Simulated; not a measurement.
A first try at a rigid scan of one bond length of CH6GeSe, SMILES C[Se][GeH3], using the Python package of the program (0.2.0).

Contents of `ch6gese.xyz`:
```text
9

C    -0.74390    0.98520   -0.86850
Se    1.09540    0.57300   -0.91930
Ge    0.78600   -0.99640    0.80130
H    -1.32640    0.14070   -1.11060
H    -0.99410    1.80120   -1.66170
H    -1.06550    1.43870    0.11970
H     2.20940   -1.65710    1.14310
H    -0.15270   -2.06730    0.35880
H     0.28020   -0.26430    2.12010
```

`run_scan.py`:
```python
"""Potential curve of CH6GeSe along one bond."""

import dft
import numpy as np

system = dft.Crystal.molecule_from_extxyz("ch6gese.xyz")

symbols = [site.symbol for site in system.cartesian_sites]
start = np.array([site.position_ang for site in system.cartesian_sites])
axis = (start[0] - start[1]) / np.linalg.norm(start[0] - start[1])
moving = [0, 3, 4, 5]
lengths, energies = [1.659, 1.735, 1.81, 1.886, 1.961, 2.036, 2.112, 2.225], []
for length in lengths:
    xyz = start.copy()
    xyz[moving] += (length - np.linalg.norm(start[0] - start[1])) * axis
    point = dft.Crystal.molecule()
    for symbol, place in zip(symbols, xyz):
        point = point.atom(symbol, place.tolist())
    calculation = (
        point.calculation()
        .basis(gaussian="def2-SVP")
        .functional("cam_b3lyp")
        .kpoints(2, 2, 2)
    )
    r = calculation.run().report
    energies.append(r["free_energy_ev"])
    print(f"r = {length:6.3f} A  E = {energies[-1]:.5f} eV  <S^2> = {abs(r['mean_field']['state']['spin_squared']):.3f}")

# quartic fit about the minimum
fit = np.polynomial.Polynomial.fit(lengths, np.array(energies) - min(energies), 4).convert()
roots = [r.real for r in fit.deriv().roots() if abs(r.imag) < 1e-9 and fit.deriv(2)(r.real) > 0]
r_e = min(roots, key=lambda r: abs(r - lengths[int(np.argmin(energies))]))
print(f"minimum of the fit at {r_e:.4f} A, force constant {fit.deriv(2)(r_e):.2f} eV/A^2")
```

```console
$ python run_scan.py
Traceback (most recent call last):
  File "run_scan.py", line 25, in <module>
    r = calculation.run().report
        ~~~~~~~~~~~~~~~^^
  ...
dft.RefusalError: invalid value for `basis.gaussian`: such a run doesn't read kpoints; remove what it names
```
(Library frames cut from the traceback.)

Why does it end like this?

The fault: a molecule in a Gaussian basis takes no k-points. The change:

```diff
--- before
+++ after
@@ -22,3 +22,2 @@
         .functional("cam_b3lyp")
-        .kpoints(2, 2, 2)
     )
```

After the fix:

```console
$ python run_scan.py
r =  1.659 A  E = -122991.39005 eV  <S^2> = 0.000
r =  1.735 A  E = -122992.05147 eV  <S^2> = 0.000
r =  1.810 A  E = -122992.43787 eV  <S^2> = 0.000
r =  1.886 A  E = -122992.63285 eV  <S^2> = 0.000
r =  1.961 A  E = -122992.68463 eV  <S^2> = 0.000
r =  2.036 A  E = -122992.63603 eV  <S^2> = 0.000
r =  2.112 A  E = -122992.51412 eV  <S^2> = 0.000
r =  2.225 A  E = -122992.24400 eV  <S^2> = 0.000
minimum of the fit at 1.9570 A, force constant 17.80 eV/A^2
```

What to keep in mind:
- Total energies depend on the basis set; only differences at equal settings carry meaning.
- The rest of the molecule is held rigid at a force-field or estimated start geometry, and the basis set is modest; single-reference methods fail as a bond breaks.
- The orbitals are restricted, so S² is zero by construction.
- The whole script took 40 s on 1 thread of Arm Neoverse V1 (shared host), peak memory 0.36 GiB.

(Lines on the test bed's own set-up are left out of the output.)
